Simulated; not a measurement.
**CH4BFSe (SMILES CB(F)[SeH]) at revPBE/6-31G(d) (spherical functions)**

What is the vertical ionisation energy of CH4BFSe at revPBE/6-31G* (spherical functions)? 

The results are computed with an electronic-structure code.

96 further runs of the same task are left out: 96 set aside as unsound or not needed. Runs told in other sessions of the task aren't counted.

## 1. Starting point

The species is CH4BFSe (8 atoms), meant as a singlet with charge 0. As SMILES, `CB(F)[SeH]`. Geometry: relaxed at PBE0-D4/def2-TZVP. This is one conformer, not always the lowest.

Bond lengths: C1–B2 1.557 Å, B2–F3 1.330 Å, B2–Se4 1.950 Å, C1–H5 1.096 Å, C1–H6 1.089 Å, C1–H7 1.095 Å, Se4–H8 1.466 Å. Angles: C1–B2–F3 119.3°, C1–B2–Se4 126.3°, F3–B2–Se4 114.5°, B2–C1–H5 109.2°, B2–C1–H6 114.6°, B2–C1–H7 109.4°, B2–Se4–H8 94.6°, H5–C1–H6 108.5°, H5–C1–H7 106.2°, H6–C1–H7 108.6°.

## 2. The energy at revPBE/6-31G(d) (spherical functions)

molecule.yaml

```yaml
crystal:
  periodic: [false, false, false]
  atoms:
    - symbol: C
      position_ang: [0.031600, 0.924800, -0.033200]
    - symbol: B
      position_ang: [0.433300, -0.535500, -0.395600]
    - symbol: F
      position_ang: [1.392300, -0.742200, -1.294100]
    - symbol: Se
      position_ang: [-0.342700, -2.163400, 0.345700]
    - symbol: H
      position_ang: [-0.308800, 1.440600, -0.937900]
    - symbol: H
      position_ang: [-0.746600, 1.005800, 0.724100]
    - symbol: H
      position_ang: [0.915800, 1.469900, 0.314200]
    - symbol: H
      position_ang: [-1.283000, -1.457200, 1.221200]
basis:
  gaussian: {orbitals: 6-31G_st_-spherical.json}
magnetization: {spin_polarized: false}
hamiltonian: {xc: {name: revPBE}}
accuracy: high
output: {orbitals: {seedname: orbitals}}
```

The basis set 6-31G* is read from a file made from the Basis Set Exchange's data (not shown).

Started as:

```bash
dft run molecule.yaml --threads 1 --pin off --max-ram 2610MiB --events-out events.jsonl --progress --plain --runs-dir runs
```

Standard output:

```text
Warning: RAYON_NUM_THREADS=1 ignored (pool sized by the plan → 1); use --threads N
Functional definition: revPBE
  name "revPBE"
  parameter kappa = 1.245
  parameter beta = 0.06672455060314922
  exchange = pbe_x(kappa = kappa, mu = beta*pi^2/3)
  correlation = pbe_c(beta = beta)
1805 factors; integrals over basis functions are off by at most 1.3e-8 eV
mean field evaluation 1: about -69826.9888 eV, gradient 4.9e1 eV
mean field evaluation 2: about -69821.1484 eV, gradient 6.7e1 eV
mean field evaluation 4: about -69832.2608 eV, gradient 4.5e0 eV
mean field evaluation 8: about -69832.2933 eV, gradient 5.6e-2 eV
mean field evaluation 16: about -69832.2934 eV, gradient 6.6e-6 eV
mean field -69832.29335568 eV, -2566.2894467929 hartree, gradient 4.5e-8 eV, S^2 0.000000; 0 other end points of the search recorded, 0 dependent functions left out
reference -69832.29335876 eV, -2566.2894469060 hartree; 29, 29 occupied and 53, 53 virtual orbitals, 1805 factors
Total energy: -69832.29335876 eV, -2566.2894469060 hartree
```

Wall time 5.7 s (1 thread of Arm Neoverse V2, shared host); peak memory 0.2 GiB.

## 3. The doublet cation

input.yaml

```yaml
crystal:
  periodic: [false, false, false]
  atoms:
    - symbol: C
      position_ang: [0.031600, 0.924800, -0.033200]
    - symbol: B
      position_ang: [0.433300, -0.535500, -0.395600]
    - symbol: F
      position_ang: [1.392300, -0.742200, -1.294100]
    - symbol: Se
      position_ang: [-0.342700, -2.163400, 0.345700]
    - symbol: H
      position_ang: [-0.308800, 1.440600, -0.937900]
    - symbol: H
      position_ang: [-0.746600, 1.005800, 0.724100]
    - symbol: H
      position_ang: [0.915800, 1.469900, 0.314200]
    - symbol: H
      position_ang: [-1.283000, -1.457200, 1.221200]
basis:
  gaussian: {orbitals: 6-31G_st_-spherical.json}
total_charge: 1
magnetization: {spin_polarized: true, initial_magnetization: 1}
hamiltonian: {xc: {name: revPBE}}
accuracy: high
output: {orbitals: {seedname: orbitals}}
```

The basis set 6-31G* is read from a file made from the Basis Set Exchange's data (not shown).

Started as:

```bash
dft run input.yaml --threads 1 --pin off --max-ram 2610MiB --events-out events.jsonl --progress --plain --runs-dir runs
```

Standard output:

```text
Warning: RAYON_NUM_THREADS=1 ignored (pool sized by the plan → 1); use --threads N
Functional definition: revPBE
  name "revPBE"
  parameter kappa = 1.245
  parameter beta = 0.06672455060314922
  exchange = pbe_x(kappa = kappa, mu = beta*pi^2/3)
  correlation = pbe_c(beta = beta)
1803 factors; integrals over basis functions are off by at most 1.3e-8 eV
mean field evaluation 1: about -69808.1951 eV, gradient 5.8e1 eV
mean field evaluation 2: about -69653.5173 eV, gradient 1.6e2 eV
mean field evaluation 4: about -69821.8700 eV, gradient 1.5e1 eV
mean field evaluation 8: about -69822.7433 eV, gradient 5.3e-1 eV
mean field evaluation 16: about -69822.7361 eV, gradient 2.3e-4 eV
mean field evaluation 32: about -69815.8618 eV, gradient 2.0e1 eV
mean field -69822.73606972 eV, -2565.9382230119 hartree, gradient 1.6e-8 eV, S^2 0.752621; 5 other end points of the search recorded, 0 dependent functions left out
reference -69822.73607302 eV, -2565.9382231332 hartree; 29, 28 occupied and 53, 54 virtual orbitals, 1803 factors
Total energy: -69822.73607302 eV, -2565.9382231332 hartree
```

Run time: 14 s. Hardware: 1 thread of Arm Neoverse V2, shared host; peak memory 0.26 GiB.

## 4. Summary of results

Level: revPBE/6-31G* (spherical functions).

| quantity | value |
| --- | --- |
| singlet CH4BFSe: total energy | -2566.28945 Eh |
| singlet CH4BFSe: HOMO energy | -6.10 eV |
| singlet CH4BFSe: LUMO energy | -0.85 eV |
| singlet CH4BFSe: HOMO–LUMO gap | 5.25 eV |
| doublet cation: total energy | -2565.93822 Eh |
| doublet cation: HOMO energy (highest over α and β) | -13.23 eV |
| doublet cation: LUMO energy (lowest over α and β) | -12.93 eV |
| doublet cation: ⟨S²⟩ | 0.753 |
| vertical ionisation energy (to the doublet cation) | 9.557 eV |

The vertical ionisation energy comes to 9.56 eV (922 kJ/mol). −ε(HOMO) before ionisation, 6.10 eV, is 3.45 eV below this ionisation energy.
